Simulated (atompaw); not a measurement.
# Ga: generating and testing a PAW (atompaw) potential

Aim: build the potential from the settings below, then test how well it stands in for the atom: scattering, ghost states and the plane-wave cutoff that it needs.

Program: atompaw 4.2.0.5. Reference atom: PBE, scalar-relativistic, spherical and spin-unpolarised. All values are calculated.

### 1 The atom and the settings

The settings as typed:

* element: gallium (Ga, Z = 31)
* type: PAW
* frozen core: [Ar]
* valence charge: 13
* reference configuration: 3d10 4s2 4p1
* partial waves: 4s (bound): rc 2.05 bohr; 4s channel at -0.35 Ry: rc 3.00 bohr; 4p (bound): rc 3.00 bohr; 4p channel at 3.55 Ry: rc 3.00 bohr; 3d (bound): rc 0.75 bohr; 3d channel at -0.95 Ry: rc 0.75 bohr
* local potential: bessel scheme, radius 2.30 bohr
* core correction: smooth core density matched at 2.40 bohr
* augmentation charge: sinc compensation charge, radius 2.85 bohr; PAW radius 3.00 bohr; waves and projectors: custom rrkj vanderbiltortho

The outer shells as boxes (Hund's rule for the drawing; the calculation is spin-unpolarised):

```
[Ar] core
3d [↑↓][↑↓][↑↓][↑↓][↑↓]
4s [↑↓]
4p [↑ ][  ][  ]
```

An earlier all-electron run gives the scale for the radii.

All-electron outer shells of the reference configuration (PBE, scalar-relativistic, ld1.x):

```tsv
shell	level (eV)	outermost node (bohr)	outermost maximum (bohr)
3s	-148.13	0.27	0.56
3p	-98.86	0.24	0.56
3d	-19.15	–	0.53
4s	-8.95	0.81	1.90
4p	-2.58	0.87	2.53
```

### 2 Generating the potential

The input, Ga.input:

```
Ga 31
GGA-PBE scalarrelativistic loggrid 1500 logderivrange -3 5 201
4 4 3 0 0 0
4 1 1
0 0 0
c
c
c
v
c
c
v
v
2
3.00 2.85 2.30 2.40
y
-0.35
n
y
3.55
n
y
-0.95
n
custom rrkj vanderbiltortho sinc
bessel
2.05
3.00
3.00
3.00
0.75
0.75
PWSCFOUT
UPFDX 0.0125d0 UPFXMIN -7.d0 UPFZMESH 31.d0
END
```

Launch:

```sh
$ atompaw < Ga.input > Ga.log
```

The output, the file Ga (summary file):

```text
 Completed calculations for Ga (AE)

 Exchange-correlation type: GGA, Perdew-Burke-Ernzerhof

 Radial integration grid is logarithmic 
 r0 =   2.7104631E-04 h =   8.4024356E-03   n =      1500 rmax =   8.0000000E+01

 Scalar relativistic calculation

 AEatom converged in  44 iterations
   nz     =  31.00
   delta  =       1.467274956419E-15

 All Electron Orbital energies:         
  n  l      occupancy      energy
  1  0      2.0000000E+00 -7.5188853E+02
  2  0      2.0000000E+00 -9.2779179E+01
  3  0      2.0000000E+00 -1.0887057E+01
  4  0      2.0000000E+00 -6.5771896E-01
  2  1      6.0000000E+00 -8.0762989E+01
  3  1      6.0000000E+00 -7.2660233E+00
  4  1      1.0000000E+00 -1.8956760E-01
  3  2      1.0000000E+01 -1.4078300E+00

 Total energy
   Total                    :    -3887.87566036111320

 ---
 Completed calculations for Ga (SC)

 Exchange-correlation type: GGA, Perdew-Burke-Ernzerhof

 Radial integration grid is logarithmic 
 r0 =   2.7104631E-04 h =   8.4024356E-03   n =      1500 rmax =   8.0000000E+01

 Scalar relativistic calculation

 SCatom converged in   4 iterations
   nz     =  31.00
   delta  =       4.700205833624E-17

 Valence Electron Orbital energies:         
  n  l      occupancy      energy
   4  0      2.0000000E+00 -6.5771896E-01
   4  1      1.0000000E+00 -1.8956760E-01
   3  2      1.0000000E+01 -1.4078300E+00

 Total energy
   Total                    :    -3887.87566035395230
   Valence                  :     -277.71058391715701

 PAW parameters: 
       lmax =            2
         rc =    3.0191954431991026     
        irc =         1110
   rc_shape =    2.8707437170264432     
    rc_vloc =    2.3073155593767201     
    rc_core =    2.4063275908263626     
   Vloc: truncated form - Vps(r)=A.sin(qr)/r for r<rc
   Projector type: RRKJ pseudization + Vanderbilt ortho.
   Sinc^2 compensation charge shape zeroed at   2.8707E+00

 Number of basis functions     6
 No.   n  nodes  l      Energy         Cp coeff         Occ
  1    4    3    0   -0.6577190E+00 -0.5046114E+02  0.2000000E+01
  2  999    4    0   -0.3500000E+00 -0.1255760E+01  0.0000000E+00
  3    4    2    1   -0.1895676E+00  0.5253143E+02  0.1000000E+01
  4  999    3    1    0.3550000E+01  0.1400445E+01  0.0000000E+00
  5    3    0    2   -0.1407830E+01 -0.1233705E+02  0.1000000E+02
  6  999    1    2   -0.9500000E+00 -0.5242127E+02  0.0000000E+00

 Eigenvalues of overlap operator (in the basis of projectors):
    1        6.49368835E-03
    2        1.06321930E+00
    3        1.12830872E+00
    4        2.58466909E+00
    5        4.04030890E+01
    6        3.49092799E+02

 Orbital leakage outside PAW augmentation regions
   orb  is_core?  %out_of_sphere
   1 0    T          -0.00
   2 0    T           0.00
   3 0    T           0.00
   4 0    F          20.39
   2 1    T           0.00
   3 1    T           0.00
   4 1    F          53.11
   3 2    F           0.20

 Summary of PAW energies
   Total valence energy     :   -277.71058589471517
   Smooth energy            :    124.06747851893401
   One center               :   -401.77806441364919
   Smooth kinetic           :    165.14271394990044
   Vloc energy              :    -35.15601017664103
   Smooth exch-corr         :    -17.32506403533258
   One-center xc            :   -133.61057745256656
```

Run time: 8.8 s. Hardware: 1 thread, shared host.

Partial waves on a coarse radial grid (AE all-electron, PS pseudo):

```csv
r (bohr),4s AE,4s PS
0.115,0.1646,0.0689
0.231,0.0686,0.1378
0.346,-0.1930,0.2048
0.462,-0.3116,0.2704
0.577,-0.2767,0.3329
0.692,-0.1542,0.3923
0.808,0.0033,0.4485
0.923,0.1604,0.5000
1.038,0.3021,0.5469
1.154,0.4225,0.5889
1.269,0.5183,0.6251
1.385,0.5922,0.6557
1.500,0.6454,0.6798
1.615,0.6813,0.6976
1.731,0.7029,0.7090
1.846,0.7121,0.7136
1.962,0.7114,0.7115
2.077,0.7028,0.7028
2.192,0.6879,0.6879
2.308,0.6680,0.6680
2.423,0.6446,0.6446
2.538,0.6186,0.6186
2.654,0.5905,0.5905
2.769,0.5616,0.5616
2.885,0.5319,0.5319
3.000,0.5024,0.5024
```

### 3 Logarithmic derivatives

Taken from the files of the generation run. The phase is arctan(r·u′/u) with u = r·R, unwrapped, with energies in Ry. A pole is an energy at which the radial function vanishes at the test radius. The pseudo phase is shifted by a multiple of π to meet the all-electron one at the reference energy. Levels narrower than the energy grid can be missing from the poles. The last column is the largest difference on the grid between −1 and +1 Ry.

| channel | radius (bohr) | reference (Ry) | poles AE | poles PS | window around the reference with phases within 0.05 rad (Ry) | largest difference near zero (rad) |
| --- | --- | --- | --- | --- | --- | --- |
| s | 3.02 | -0.66 | -0.10 | -0.10, 4.09 | below 1.8 | 0.001 |
| p | 3.02 | -0.19 | 0.80 | 0.78 | the whole range | 0.007 |
| d | 3.02 | -1.41 | -1.39, 2.42 | -1.39, 2.46 | below 3.9 | 0.010 |

Phases (rad) along the scan:

```csv
E (Ry),d AE,d PS,s AE,s PS
-3.00,1.383,1.383,1.350,1.350
-2.52,1.367,1.367,1.319,1.319
-2.04,1.343,1.343,1.269,1.269
-1.56,1.286,1.286,1.164,1.164
-1.08,-1.837,-1.837,0.766,0.766
-0.60,-1.908,-1.908,-1.139,-1.139
-0.12,-2.027,-2.027,-1.564,-1.564
0.36,-2.331,-2.330,-1.698,-1.699
0.84,-3.426,-3.416,-1.807,-1.808
1.32,-4.324,-4.317,-1.967,-1.972
1.80,-4.575,-4.570,-2.377,-2.417
2.28,-4.689,-4.683,-3.611,-3.751
2.76,-4.766,-4.758,-4.293,-4.366
3.24,-4.839,-4.825,-4.497,-4.554
3.72,-4.938,-4.907,-4.591,-4.653
4.20,-5.141,-5.048,-4.647,-4.731
4.68,-5.965,-5.451,-4.688,-4.833
```

### 4 Plane-wave convergence, by spherical Bessel functions

A separate test, outside the generator: the pseudo-atom's Hamiltonian at the reference potential is diagonalised in spherical Bessel functions j_l(qr) that vanish at 20 bohr, with q² up to the cutoff.

All-electron valence levels (Ry): 4s -0.6577, 4p -0.1896, 3d -1.4078. The lowest levels of each channel (Ry) by cutoff; the last column sums, over occupied levels, occupation times the distance from the level at 400 Ry. A positive value at high cutoff is not a bound level.

```csv
cutoff (Ry),s #1,p #1,d #1,f #1,Σ f·Δε (mRy)
8,-0.6575,-0.1895,0.0466,0.1018,14541.9
18,-0.6577,-0.1896,0.0461,0.1018,14535.6
35,-0.6577,-0.1896,0.0452,0.1018,14527.2
55,-0.6577,-0.1896,0.0368,0.1018,14442.8
90,-0.6577,-0.1896,-0.7754,0.1018,6320.5
140,-0.6577,-0.1896,-1.3593,0.1018,481.8
230,-0.6577,-0.1896,-1.4057,0.1018,17.9
300,-0.6577,-0.1896,-1.4073,0.1018,2.3
400,-0.6577,-0.1896,-1.4075,0.1018,0.0
```

The sum stays within 10 mRy from 300 Ry and within 1 mRy only somewhere over 300 Ry. The sum leaves out empty levels, which can need more. Ghost test: no level below the all-electron spectrum of its channel (s, p, d, f tested).

### 5 Summary of results

| quantity | value |
| --- | --- |
| cutoffs for 10 and 1 mRy, occupied levels | 300 Ry and over 300 Ry |
| bound ghosts | none found |
| largest phase difference near zero energy, channels read | 0.010 rad |
| lowest eigenvalue of the overlap (Bessel basis) | 0.085 (s) |
| share of valence orbitals outside the PAW sphere | 4s 20 %, 4p 53 %, 3d 0 % |
| UPF file | written |

It counts as very hard, with 300 Ry needed at the looser tolerance. The tighter tolerance needs over 300 Ry, and converged work needs a cutoff nearer that. The slowest occupied level is 3d: taken alone it needs 300 Ry to come within 1 mRy, against 6 Ry or less for 4s. The Bessel-basis test finds no level below the valence levels. Near zero energy the phases of the channels with partial waves agree within 0.010 rad.
